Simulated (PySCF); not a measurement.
# C2H6Cl2Si: core binding energies at several levels of theory, part 2 of 3

PySCF 2.14.0. Atoms count from 0. The steps go on from the part before.

### 6 Core-electron binding energies: PBE, X2C

The job: settings as JSON, then the geometry in Å.

```
{"job": {"kind": "xps", "xc": "PBE"}, "charge": 0, "multiplicity": 1}
Cl    -1.718762    -1.781598     0.010976
C     -1.571596    -0.022263     0.332025
Si     0.016969     0.632735    -0.467998
C      1.481751    -0.365621     0.183544
Cl     2.991732     0.237852    -0.566113
H     -1.569611     0.119511     1.423132
H     -2.469669     0.470300    -0.068547
H      0.185460     2.071649    -0.104461
H     -0.071865     0.482564    -1.947100
H      1.584743    -0.277160     1.275203
H      1.372682    -1.431383    -0.062238
```

Method: delta-SCF UKS PBE, pcX-2 on the ionised atom, pcseg-1 elsewhere, spin-free X2C.

The program printed:

```text
ground state, core basis on atom 0 (Cl), 154 functions
  cycle   1  E = -1292.29265510  |g| = 3.17e-01
  cycle   2  E = -1292.28530231  |g| = 3.68e-01
  cycle   3  E = -1292.32089775  |g| = 6.60e-02
  cycle   4  E = -1292.32172898  |g| = 3.61e-02
  cycle   5  E = -1292.32207318  |g| = 6.32e-03
  cycle   6  E = -1292.32208440  |g| = 1.34e-03
  cycle   7  E = -1292.32208895  |g| = 5.43e-04
  cycle   8  E = -1292.32208745  |g| = 1.61e-04
  E(ground) = -1292.32217937 Eh
hole in Cl 1s of atom 0
  cycle   1  E = -1187.27403158  |g| = 5.56e+00
  cycle   2  E = -1185.99510886  |g| = 2.69e+00
  cycle   3  E = -1178.37386357  |g| = 3.01e+00
  cycle   4  E = -1188.34372648  |g| = 5.58e-01
  cycle   5  E = -1188.22420544  |g| = 7.53e-01
  cycle   6  E = -1188.52560296  |g| = 6.47e-02
  cycle   7  E = -1188.52835879  |g| = 2.66e-02
  cycle   8  E = -1188.52874234  |g| = 1.58e-02
  cycle   9  E = -1188.52885533  |g| = 6.55e-03
  cycle  10  E = -1188.52887801  |g| = 1.35e-03
  cycle  11  E = -1188.52888104  |g| = 2.76e-04
  E(ion) = -1188.52905679 Eh   <S^2> = 0.7510   hole on atom = 1.000   binding energy = 2824.355 eV
hole in Cl 2p of atom 0
  cycle   1  E = -1284.29109209  |g| = 1.67e+00
  cycle   2  E = -1282.59671800  |g| = 1.84e+00
  cycle   3  E = -1283.71879816  |g| = 1.20e+00
  cycle   4  E = -1284.69468764  |g| = 2.96e-01
  cycle   5  E = -1284.72735617  |g| = 2.23e-01
  cycle   6  E = -1284.75219648  |g| = 6.70e-02
  cycle   7  E = -1284.75398264  |g| = 3.92e-02
  cycle   8  E = -1284.75478472  |g| = 8.56e-03
  cycle   9  E = -1284.75482744  |g| = 1.06e-03
  cycle  10  E = -1284.75482864  |g| = 3.45e-04
  E(ion) = -1284.75497821 Eh   <S^2> = 0.7520   hole on atom = 1.001   binding energy = 205.914 eV
  2p3/2 = 205.154 eV   2p1/2 = 206.827 eV
ground state, core basis on atom 1 (C), 143 functions
  cycle   1  E = -1292.13531257  |g| = 7.24e-02
  cycle   2  E = -1292.13513741  |g| = 3.06e-02
  cycle   3  E = -1292.13487794  |g| = 4.39e-02
  cycle   4  E = -1292.13538111  |g| = 1.68e-03
  cycle   5  E = -1292.13538332  |g| = 2.32e-04
  E(ground) = -1292.13540399 Eh
hole in C 1s of atom 1
  cycle   1  E = -1280.86423673  |g| = 1.52e+00
  cycle   2  E = -1274.11875422  |g| = 3.32e+00
  cycle   3  E = -1278.60164582  |g| = 1.44e+00
  cycle   4  E = -1279.61922560  |g| = 1.24e+00
  cycle   5  E = -1281.40577469  |g| = 2.56e-01
  cycle   6  E = -1281.42934770  |g| = 1.26e-01
  cycle   7  E = -1281.43649318  |g| = 4.86e-02
  cycle   8  E = -1281.43714255  |g| = 3.18e-02
  cycle   9  E = -1281.43769698  |g| = 1.64e-02
  cycle  10  E = -1281.43787946  |g| = 5.84e-03
  cycle  11  E = -1281.43790210  |g| = 5.42e-04
  cycle  12  E = -1281.43790478  |g| = 2.54e-04
  E(ion) = -1281.43789208 Eh   <S^2> = 0.7641   hole on atom = 1.000   binding energy = 291.094 eV
ground state, core basis on atom 2 (Si), 154 functions
  cycle   1  E = -1292.20131926  |g| = 2.67e-01
  cycle   2  E = -1292.20125176  |g| = 4.90e-02
  cycle   3  E = -1292.20097250  |g| = 5.22e-02
  cycle   4  E = -1292.20153271  |g| = 1.53e-02
  cycle   5  E = -1292.20159155  |g| = 2.22e-03
  cycle   6  E = -1292.20159394  |g| = 2.15e-04
  E(ground) = -1292.20198443 Eh
hole in Si 1s of atom 2
  cycle   1  E = -1223.36400957  |g| = 4.42e+00
  cycle   2  E = -1222.79540457  |g| = 2.55e+00
  cycle   3  E = -1223.65746236  |g| = 1.09e+00
  cycle   4  E = -1224.33316428  |g| = 4.47e-01
  cycle   5  E = -1224.41495382  |g| = 2.70e-01
  cycle   6  E = -1224.45386398  |g| = 3.93e-02
  cycle   7  E = -1224.45457374  |g| = 1.30e-02
  cycle   8  E = -1224.45467716  |g| = 2.45e-03
  cycle   9  E = -1224.45468099  |g| = 8.93e-04
  cycle  10  E = -1224.45468201  |g| = 4.15e-04
  E(ion) = -1224.45501591 Eh   <S^2> = 0.7515   hole on atom = 1.000   binding energy = 1843.489 eV
hole in Si 2p of atom 2
  cycle   1  E = -1287.94985530  |g| = 1.24e+00
  cycle   2  E = -1287.49987741  |g| = 1.39e+00
  cycle   3  E = -1288.19848993  |g| = 3.55e-01
  cycle   4  E = -1288.27022278  |g| = 1.53e-01
  cycle   5  E = -1288.27966647  |g| = 8.86e-02
  cycle   6  E = -1288.28391739  |g| = 1.19e-02
  cycle   7  E = -1288.28400060  |g| = 1.97e-03
  cycle   8  E = -1288.28400305  |g| = 7.72e-04
  cycle   9  E = -1288.28400418  |g| = 1.86e-04
  E(ion) = -1288.28435326 Eh   <S^2> = 0.7519   hole on atom = 1.002   binding energy = 106.604 eV
  2p3/2 = 106.385 eV   2p1/2 = 107.008 eV
```

It took 17 s on 1 thread of Arm Neoverse V1, shared host; peak memory 0.57 GiB.

The holes in one table. −ε is the ground-state orbital energy:

```csv
hole,stands for,environment,ΔSCF (eV; 2p as the shell's mean),−ε (eV),⟨S²⟩
Cl1s on Cl0,"Cl0, Cl4",chlorine bonded to C,2824.35,2748.6,0.751
Cl2p on Cl0,"Cl0, Cl4",chlorine bonded to C,205.71,190.3,0.752
C1s on C1,"C1, C3",sp3 CH2 bonded to Cl and Si,291.09,270.8,0.764
Si1s on Si2,Si2,"silicon bonded to 2 C, 2 H",1843.49,1783.8,0.751
Si2p on Si2,Si2,"silicon bonded to 2 C, 2 H",106.59,94.4,0.752
```

Each hole run stands for the others of its class of like atoms.

With the spin-orbit splitting: Cl0 2p3/2 205.15, 2p1/2 206.83 eV; Si2 2p3/2 106.38, 2p1/2 107.01 eV. The table gives each 2p level as the mean over the whole 2p shell (two parts 2p3/2, one part 2p1/2), which differs a little from the single hole in the log.

### 7 X-ray photoelectron lines: HF, X2C

Same as in step 6 but for these lines:

```diff
@@ -1,2 +1,2 @@
-{"job": {"kind": "xps", "xc": "PBE"}, "charge": 0, "multiplicity": 1}
+{"job": {"kind": "xps", "xc": "HF"}, "charge": 0, "multiplicity": 1}
 Cl    -1.718762    -1.781598     0.010976
```

With the program's defaults for keys left out, this is: delta-SCF UKS HF, pcX-2 on the ionised atom, pcseg-1 elsewhere, spin-free X2C.

The program printed:

```text
ground state, core basis on atom 0 (Cl), 154 functions
  cycle   1  E = -1290.25934586  |g| = 5.07e-01
  cycle   2  E = -1290.33152305  |g| = 2.97e-01
  cycle   3  E = -1290.35282043  |g| = 4.56e-02
  cycle   4  E = -1290.35401099  |g| = 8.23e-03
  cycle   5  E = -1290.35405259  |g| = 2.87e-03
  cycle   6  E = -1290.35405733  |g| = 1.06e-03
  cycle   7  E = -1290.35405798  |g| = 3.20e-04
  E(ground) = -1290.35405798 Eh
hole in Cl 1s of atom 0
  cycle   1  E = -1185.14175537  |g| = 5.42e+00
  cycle   2  E = -1186.23771185  |g| = 1.15e+00
  cycle   3  E = -1186.35875759  |g| = 1.15e-01
  cycle   4  E = -1186.36188245  |g| = 2.20e-02
  cycle   5  E = -1186.36210856  |g| = 6.02e-03
  cycle   6  E = -1186.36214319  |g| = 2.38e-03
  cycle   7  E = -1186.36215130  |g| = 8.56e-04
  cycle   8  E = -1186.36215272  |g| = 3.74e-04
  E(ion) = -1186.36215272 Eh   <S^2> = 0.7530   hole on atom = 1.000   binding energy = 2829.764 eV
hole in Cl 2p of atom 0
  cycle   1  E = -1282.32388337  |g| = 1.63e+00
  cycle   2  E = -1282.72476985  |g| = 5.63e-01
  cycle   3  E = -1282.77598470  |g| = 3.46e-02
  cycle   4  E = -1282.77689381  |g| = 1.56e-02
  cycle   5  E = -1282.77712146  |g| = 7.84e-03
  cycle   6  E = -1282.77721852  |g| = 3.59e-03
  cycle   7  E = -1282.77724597  |g| = 1.60e-03
  cycle   8  E = -1282.77725276  |g| = 5.95e-04
  cycle   9  E = -1282.77725365  |g| = 1.96e-04
  E(ion) = -1282.77725365 Eh   <S^2> = 0.7642   hole on atom = 1.001   binding energy = 206.175 eV
  2p3/2 = 205.613 eV   2p1/2 = 207.219 eV
ground state, core basis on atom 1 (C), 143 functions
  cycle   1  E = -1290.17280157  |g| = 2.91e-02
  cycle   2  E = -1290.17293140  |g| = 6.27e-03
  cycle   3  E = -1290.17294226  |g| = 2.79e-03
  cycle   4  E = -1290.17294480  |g| = 6.23e-04
  cycle   5  E = -1290.17294506  |g| = 1.87e-04
  E(ground) = -1290.17294506 Eh
hole in C 1s of atom 1
  cycle   1  E = -1278.87193462  |g| = 1.49e+00
  cycle   2  E = -1279.15394246  |g| = 9.02e-01
  cycle   3  E = -1279.43478196  |g| = 1.36e-01
  cycle   4  E = -1279.44346917  |g| = 2.66e-02
  cycle   5  E = -1279.44431558  |g| = 1.66e-02
  cycle   6  E = -1279.44501910  |g| = 1.00e-02
  cycle   7  E = -1279.44540287  |g| = 5.05e-03
  cycle   8  E = -1279.44549722  |g| = 2.71e-03
  cycle   9  E = -1279.44552292  |g| = 1.42e-03
  cycle  10  E = -1279.44553041  |g| = 5.28e-04
  cycle  11  E = -1279.44553122  |g| = 1.80e-04
  E(ion) = -1279.44553122 Eh   <S^2> = 0.8163   hole on atom = 1.000   binding energy = 291.908 eV
ground state, core basis on atom 2 (Si), 154 functions
  cycle   1  E = -1290.23730828  |g| = 7.35e-02
  cycle   2  E = -1290.23753933  |g| = 9.15e-03
  cycle   3  E = -1290.23755621  |g| = 3.81e-03
  cycle   4  E = -1290.23756036  |g| = 8.50e-04
  cycle   5  E = -1290.23756074  |g| = 2.21e-04
  E(ground) = -1290.23756074 Eh
hole in Si 1s of atom 2
  cycle   1  E = -1221.27657968  |g| = 4.32e+00
  cycle   2  E = -1222.22158082  |g| = 1.01e+00
  cycle   3  E = -1222.32819851  |g| = 9.09e-02
  cycle   4  E = -1222.33107181  |g| = 1.99e-02
  cycle   5  E = -1222.33132194  |g| = 5.81e-03
  cycle   6  E = -1222.33136954  |g| = 2.82e-03
  cycle   7  E = -1222.33138292  |g| = 1.63e-03
  cycle   8  E = -1222.33138990  |g| = 7.56e-04
  cycle   9  E = -1222.33139172  |g| = 2.70e-04
  E(ion) = -1222.33139172 Eh   <S^2> = 0.7550   hole on atom = 1.000   binding energy = 1847.821 eV
hole in Si 2p of atom 2
  cycle   1  E = -1285.98762591  |g| = 1.21e+00
  cycle   2  E = -1286.27448602  |g| = 4.09e-01
  cycle   3  E = -1286.30990413  |g| = 3.55e-02
  cycle   4  E = -1286.31071024  |g| = 1.43e-02
  cycle   5  E = -1286.31090949  |g| = 6.59e-03
  cycle   6  E = -1286.31098634  |g| = 3.53e-03
  cycle   7  E = -1286.31101314  |g| = 1.70e-03
  cycle   8  E = -1286.31102146  |g| = 6.14e-04
  cycle   9  E = -1286.31102246  |g| = 2.18e-04
  E(ion) = -1286.31102246 Eh   <S^2> = 0.7610   hole on atom = 1.002   binding energy = 106.847 eV
  2p3/2 = 106.645 eV   2p1/2 = 107.239 eV
```

Wall time 21 s (1 thread of Arm Neoverse V1, shared host); peak memory 0.57 GiB.

Binding energies by hole, beside the orbital energy of the ground state; the difference holds orbital relaxation and, for a density functional, its self-interaction error:

```csv
hole,stands for,environment,ΔSCF (eV; 2p as the shell's mean),−ε (eV),⟨S²⟩
Cl1s on Cl0,"Cl0, Cl4",chlorine bonded to C,2829.76,2863.0,0.753
Cl2p on Cl0,"Cl0, Cl4",chlorine bonded to C,206.15,218.5,0.764
C1s on C1,"C1, C3",sp3 CH2 bonded to Cl and Si,291.91,307.5,0.816
Si1s on Si2,Si2,"silicon bonded to 2 C, 2 H",1847.82,1876.5,0.755
Si2p on Si2,Si2,"silicon bonded to 2 C, 2 H",106.84,115.6,0.761
```

Each hole run stands for the others of its class of like atoms.

With the spin-orbit splitting: Cl0 2p3/2 205.61, 2p1/2 207.22 eV; Si2 2p3/2 106.64, 2p1/2 107.24 eV. The table gives each 2p level as the mean over the whole 2p shell (two parts 2p3/2, one part 2p1/2), which differs a little from the single hole in the log.

### 8 Core-electron binding energies: SCAN, X2C

Same as in step 7 but for these lines:

```diff
@@ -1,2 +1,2 @@
-{"job": {"kind": "xps", "xc": "HF"}, "charge": 0, "multiplicity": 1}
+{"job": {"kind": "xps", "basis": "pcX-1"}, "charge": 0, "multiplicity": 1}
 Cl    -1.718762    -1.781598     0.010976
```

With the program's defaults for keys left out, this is: delta-SCF UKS SCAN, pcX-1 on the ionised atom, pcseg-1 elsewhere, spin-free X2C.

The program printed:

```text
ground state, core basis on atom 0 (Cl), 134 functions
  cycle   1  E = -1292.95016972  |g| = 2.98e-01
  cycle   2  E = -1292.95401171  |g| = 2.79e-01
  cycle   3  E = -1292.97452312  |g| = 4.82e-02
  cycle   4  E = -1292.97495191  |g| = 2.84e-02
  cycle   5  E = -1292.97516750  |g| = 5.14e-03
  cycle   6  E = -1292.97517326  |g| = 1.15e-03
  cycle   7  E = -1292.97517569  |g| = 3.79e-04
  E(ground) = -1293.00324479 Eh
hole in Cl 1s of atom 0
  cycle   1  E = -1187.77113220  |g| = 5.47e+00
  cycle   2  E = -1186.87827292  |g| = 2.37e+00
  cycle   3  E = -1182.99295287  |g| = 2.55e+00
  cycle   4  E = -1188.87679362  |g| = 4.96e-01
  cycle   5  E = -1188.89824996  |g| = 4.61e-01
  cycle   6  E = -1189.00728951  |g| = 6.34e-02
  cycle   7  E = -1189.01014920  |g| = 2.08e-02
  cycle   8  E = -1189.01035959  |g| = 9.65e-03
  cycle   9  E = -1189.01040203  |g| = 3.12e-03
  cycle  10  E = -1189.01040744  |g| = 5.48e-04
  cycle  11  E = -1189.01040803  |g| = 1.39e-04
  E(ion) = -1189.04566071 Eh   <S^2> = 0.7525   hole on atom = 1.000   binding energy = 2828.830 eV
hole in Cl 2p of atom 0
  cycle   1  E = -1284.90462555  |g| = 1.69e+00
  cycle   2  E = -1283.49411928  |g| = 1.61e+00
  cycle   3  E = -1283.87464853  |g| = 1.41e+00
  cycle   4  E = -1285.27408543  |g| = 3.55e-01
  cycle   5  E = -1285.33573185  |g| = 2.08e-01
  cycle   6  E = -1285.35765787  |g| = 8.31e-02
  cycle   7  E = -1285.36171138  |g| = 3.37e-02
  cycle   8  E = -1285.36238710  |g| = 4.98e-03
  cycle   9  E = -1285.36240074  |g| = 1.82e-03
  cycle  10  E = -1285.36240282  |g| = 3.77e-04
  E(ion) = -1285.39865383 Eh   <S^2> = 0.7515   hole on atom = 1.001   binding energy = 206.931 eV
  2p3/2 = 206.318 eV   2p1/2 = 207.961 eV
ground state, core basis on atom 1 (C), 122 functions
  cycle   1  E = -1292.79621534  |g| = 2.95e-02
  cycle   2  E = -1292.79609672  |g| = 3.37e-02
  cycle   3  E = -1292.79636961  |g| = 7.37e-03
  cycle   4  E = -1292.79637859  |g| = 3.27e-03
  cycle   5  E = -1292.79638330  |g| = 3.81e-04
  E(ground) = -1292.83690432 Eh
hole in C 1s of atom 1
  cycle   1  E = -1281.49142979  |g| = 1.51e+00
  cycle   2  E = -1278.32717909  |g| = 2.48e+00
  cycle   3  E = -1280.70961213  |g| = 1.34e+00
  cycle   4  E = -1281.98967904  |g| = 3.85e-01
  cycle   5  E = -1282.02195770  |g| = 2.86e-01
  cycle   6  E = -1282.06461323  |g| = 7.37e-02
  cycle   7  E = -1282.06737966  |g| = 1.40e-02
  cycle   8  E = -1282.06750326  |g| = 5.01e-03
  cycle   9  E = -1282.06752607  |g| = 1.87e-03
  cycle  10  E = -1282.06753096  |g| = 7.99e-04
  cycle  11  E = -1282.06753254  |g| = 4.22e-04
  E(ion) = -1282.10339805 Eh   <S^2> = 0.7771   hole on atom = 1.000   binding energy = 292.074 eV
ground state, core basis on atom 2 (Si), 134 functions
  cycle   1  E = -1292.89355693  |g| = 1.83e-01
  cycle   2  E = -1292.89315817  |g| = 5.89e-02
  cycle   3  E = -1292.89264827  |g| = 6.91e-02
  cycle   4  E = -1292.89395689  |g| = 7.16e-03
  cycle   5  E = -1292.89396696  |g| = 1.06e-03
  cycle   6  E = -1292.89396777  |g| = 1.18e-04
  E(ground) = -1292.89307083 Eh
hole in Si 1s of atom 2
  cycle   1  E = -1223.95133987  |g| = 4.35e+00
  cycle   2  E = -1224.01496862  |g| = 2.13e+00
  cycle   3  E = -1224.64333125  |g| = 7.55e-01
  cycle   4  E = -1224.96652742  |g| = 2.70e-01
  cycle   5  E = -1225.00333896  |g| = 1.28e-01
  cycle   6  E = -1225.01197976  |g| = 2.99e-02
  cycle   7  E = -1225.01244744  |g| = 6.90e-03
  cycle   8  E = -1225.01247699  |g| = 2.06e-03
  cycle   9  E = -1225.01247740  |g| = 7.25e-04
  cycle  10  E = -1225.01247832  |g| = 2.58e-04
  E(ion) = -1225.01824886 Eh   <S^2> = 0.7523   hole on atom = 1.000   binding energy = 1846.968 eV
hole in Si 2p of atom 2
  cycle   1  E = -1288.60748078  |g| = 1.23e+00
  cycle   2  E = -1288.44556487  |g| = 1.11e+00
  cycle   3  E = -1288.88494176  |g| = 2.66e-01
  cycle   4  E = -1288.92700104  |g| = 9.93e-02
  cycle   5  E = -1288.93126476  |g| = 5.32e-02
  cycle   6  E = -1288.93286264  |g| = 6.55e-03
  cycle   7  E = -1288.93288813  |g| = 2.13e-03
  cycle   8  E = -1288.93289058  |g| = 5.43e-04
  cycle   9  E = -1288.93289079  |g| = 2.20e-04
  E(ion) = -1288.94223950 Eh   <S^2> = 0.7520   hole on atom = 1.002   binding energy = 107.508 eV
  2p3/2 = 107.313 eV   2p1/2 = 107.933 eV
```

It took 21 s on 1 thread of Arm Neoverse V1, shared host; peak memory 0.57 GiB.

Binding energies by hole, beside the orbital energy of the ground state; the difference holds orbital relaxation and, for a density functional, its self-interaction error:

```csv
hole,stands for,environment,ΔSCF (eV; 2p as the shell's mean),−ε (eV),⟨S²⟩
Cl1s on Cl0,"Cl0, Cl4",chlorine bonded to C,2828.83,2763.8,0.753
Cl2p on Cl0,"Cl0, Cl4",chlorine bonded to C,206.87,193.5,0.752
C1s on C1,"C1, C3",sp3 CH2 bonded to Cl and Si,292.07,275.2,0.777
Si1s on Si2,Si2,"silicon bonded to 2 C, 2 H",1846.97,1793.8,0.752
Si2p on Si2,Si2,"silicon bonded to 2 C, 2 H",107.52,96.7,0.752
```

Each hole run stands for the others of its class of like atoms.

With the spin-orbit splitting: Cl0 2p3/2 206.32, 2p1/2 207.96 eV; Si2 2p3/2 107.31, 2p1/2 107.93 eV. The table gives each 2p level as the mean over the whole 2p shell (two parts 2p3/2, one part 2p1/2), which differs a little from the single hole in the log.

### 9 Core-electron binding energies: SCAN, X2C

Same as in step 8 but for these lines:

```diff
@@ -1,2 +1,2 @@
-{"job": {"kind": "xps", "basis": "pcX-1"}, "charge": 0, "multiplicity": 1}
+{"job": {"kind": "xps", "basis": "def2-TZVP"}, "charge": 0, "multiplicity": 1}
 Cl    -1.718762    -1.781598     0.010976
```

With the program's defaults for keys left out, this is: delta-SCF UKS SCAN, def2-TZVP on the ionised atom, pcseg-1 elsewhere, spin-free X2C.

The program printed:

```text
ground state, core basis on atom 0 (Cl), 131 functions
  cycle   1  E = -1292.79856315  |g| = 2.96e-01
  cycle   2  E = -1292.80133940  |g| = 2.95e-01
  cycle   3  E = -1292.82432674  |g| = 4.63e-02
  cycle   4  E = -1292.82472443  |g| = 2.71e-02
  cycle   5  E = -1292.82492761  |g| = 4.94e-03
  cycle   6  E = -1292.82493461  |g| = 1.61e-03
  cycle   7  E = -1292.82493454  |g| = 6.35e-04
  cycle   8  E = -1292.82493459  |g| = 1.91e-04
  E(ground) = -1292.85229748 Eh
hole in Cl 1s of atom 0
  cycle   1  E = -1187.60984652  |g| = 3.72e+00
  cycle   2  E = -1186.47035606  |g| = 2.05e+00
  cycle   3  E = -1183.53869139  |g| = 2.26e+00
  cycle   4  E = -1188.56495565  |g| = 4.73e-01
  cycle   5  E = -1188.61376190  |g| = 4.10e-01
  cycle   6  E = -1188.70130964  |g| = 6.41e-02
  cycle   7  E = -1188.70411118  |g| = 2.08e-02
  cycle   8  E = -1188.70430071  |g| = 1.14e-02
  cycle   9  E = -1188.70436559  |g| = 2.99e-03
  cycle  10  E = -1188.70436990  |g| = 6.24e-04
  cycle  11  E = -1188.70437261  |g| = 1.86e-04
  E(ion) = -1188.74198979 Eh   <S^2> = 0.7523   hole on atom = 1.000   binding energy = 2832.986 eV
hole in Cl 2p of atom 0
  cycle   1  E = -1284.74422352  |g| = 1.61e+00
  cycle   2  E = -1283.19067671  |g| = 1.61e+00
  cycle   3  E = -1284.33092545  |g| = 1.09e+00
  cycle   4  E = -1285.13433565  |g| = 2.89e-01
  cycle   5  E = -1285.17489320  |g| = 1.87e-01
  cycle   6  E = -1285.19386247  |g| = 5.10e-02
  cycle   7  E = -1285.19497454  |g| = 3.25e-02
  cycle   8  E = -1285.19555794  |g| = 7.32e-03
  cycle   9  E = -1285.19558815  |g| = 1.17e-03
  cycle  10  E = -1285.19558921  |g| = 4.31e-04
  E(ion) = -1285.23137139 Eh   <S^2> = 0.7514   hole on atom = 1.001   binding energy = 207.376 eV
  2p3/2 = 206.776 eV   2p1/2 = 208.398 eV
ground state, core basis on atom 1 (C), 129 functions
  cycle   1  E = -1292.81813123  |g| = 2.18e-02
  cycle   2  E = -1292.81811937  |g| = 2.19e-02
  cycle   3  E = -1292.81827270  |g| = 2.67e-03
  cycle   4  E = -1292.81827347  |g| = 1.90e-03
  cycle   5  E = -1292.81827398  |g| = 3.52e-04
  E(ground) = -1292.85892999 Eh
hole in C 1s of atom 1
  cycle   1  E = -1281.51170244  |g| = 1.47e+00
  cycle   2  E = -1278.30789397  |g| = 2.37e+00
  cycle   3  E = -1280.42234186  |g| = 1.43e+00
  cycle   4  E = -1281.97171557  |g| = 4.33e-01
  cycle   5  E = -1282.02442035  |g| = 2.95e-01
  cycle   6  E = -1282.07061715  |g| = 7.80e-02
  cycle   7  E = -1282.07376944  |g| = 1.68e-02
  cycle   8  E = -1282.07394693  |g| = 5.44e-03
  cycle   9  E = -1282.07397136  |g| = 2.19e-03
  cycle  10  E = -1282.07397977  |g| = 9.78e-04
  cycle  11  E = -1282.07397960  |g| = 5.02e-04
  cycle  12  E = -1282.07398187  |g| = 1.46e-04
  E(ion) = -1282.10995803 Eh   <S^2> = 0.7763   hole on atom = 1.000   binding energy = 292.494 eV
ground state, core basis on atom 2 (Si), 131 functions
  cycle   1  E = -1292.84329344  |g| = 4.33e-02
  cycle   2  E = -1292.84315469  |g| = 4.05e-02
  cycle   3  E = -1292.84348107  |g| = 1.33e-02
  cycle   4  E = -1292.84353064  |g| = 1.73e-03
  cycle   5  E = -1292.84353046  |g| = 4.81e-04
  E(ground) = -1292.84376712 Eh
hole in Si 1s of atom 2
  cycle   1  E = -1223.88324670  |g| = 2.95e+00
  cycle   2  E = -1223.80866371  |g| = 1.78e+00
  cycle   3  E = -1224.49359066  |g| = 6.78e-01
  cycle   4  E = -1224.80245801  |g| = 1.91e-01
  cycle   5  E = -1224.81587581  |g| = 1.24e-01
  cycle   6  E = -1224.82466116  |g| = 1.35e-02
  cycle   7  E = -1224.82475114  |g| = 4.60e-03
  cycle   8  E = -1224.82476394  |g| = 1.06e-03
  cycle   9  E = -1224.82476594  |g| = 4.90e-04
  E(ion) = -1224.83123358 Eh   <S^2> = 0.7521   hole on atom = 1.000   binding energy = 1850.715 eV
hole in Si 2p of atom 2
  cycle   1  E = -1288.55682560  |g| = 1.19e+00
  cycle   2  E = -1288.34111037  |g| = 1.08e+00
  cycle   3  E = -1288.81351935  |g| = 3.08e-01
  cycle   4  E = -1288.87328369  |g| = 9.76e-02
  cycle   5  E = -1288.87712857  |g| = 5.62e-02
  cycle   6  E = -1288.87891722  |g| = 7.15e-03
  cycle   7  E = -1288.87895012  |g| = 1.55e-03
  cycle   8  E = -1288.87895024  |g| = 6.34e-04
  cycle   9  E = -1288.87894951  |g| = 2.17e-04
  E(ion) = -1288.88998857 Eh   <S^2> = 0.7522   hole on atom = 1.003   binding energy = 107.588 eV
  2p3/2 = 107.377 eV   2p1/2 = 107.987 eV
```

Run time: 23 s. Hardware: 1 thread of Arm Neoverse V1, shared host; peak memory 0.57 GiB.

Binding energies by hole, beside the orbital energy of the ground state; the difference holds orbital relaxation and, for a density functional, its self-interaction error:

```csv
hole,stands for,environment,ΔSCF (eV; 2p as the shell's mean),−ε (eV),⟨S²⟩
Cl1s on Cl0,"Cl0, Cl4",chlorine bonded to C,2832.99,2764.5,0.752
Cl2p on Cl0,"Cl0, Cl4",chlorine bonded to C,207.32,193.8,0.751
C1s on C1,"C1, C3",sp3 CH2 bonded to Cl and Si,292.49,275.3,0.776
Si1s on Si2,Si2,"silicon bonded to 2 C, 2 H",1850.72,1794.7,0.752
Si2p on Si2,Si2,"silicon bonded to 2 C, 2 H",107.58,96.7,0.752
```

Each hole run stands for the others of its class of like atoms.

With the spin-orbit splitting: Cl0 2p3/2 206.78, 2p1/2 208.40 eV; Si2 2p3/2 107.38, 2p1/2 107.99 eV. The table gives each 2p level as the mean over the whole 2p shell (two parts 2p3/2, one part 2p1/2), which differs a little from the single hole in the log.

(Continued in part 3 of 3.)
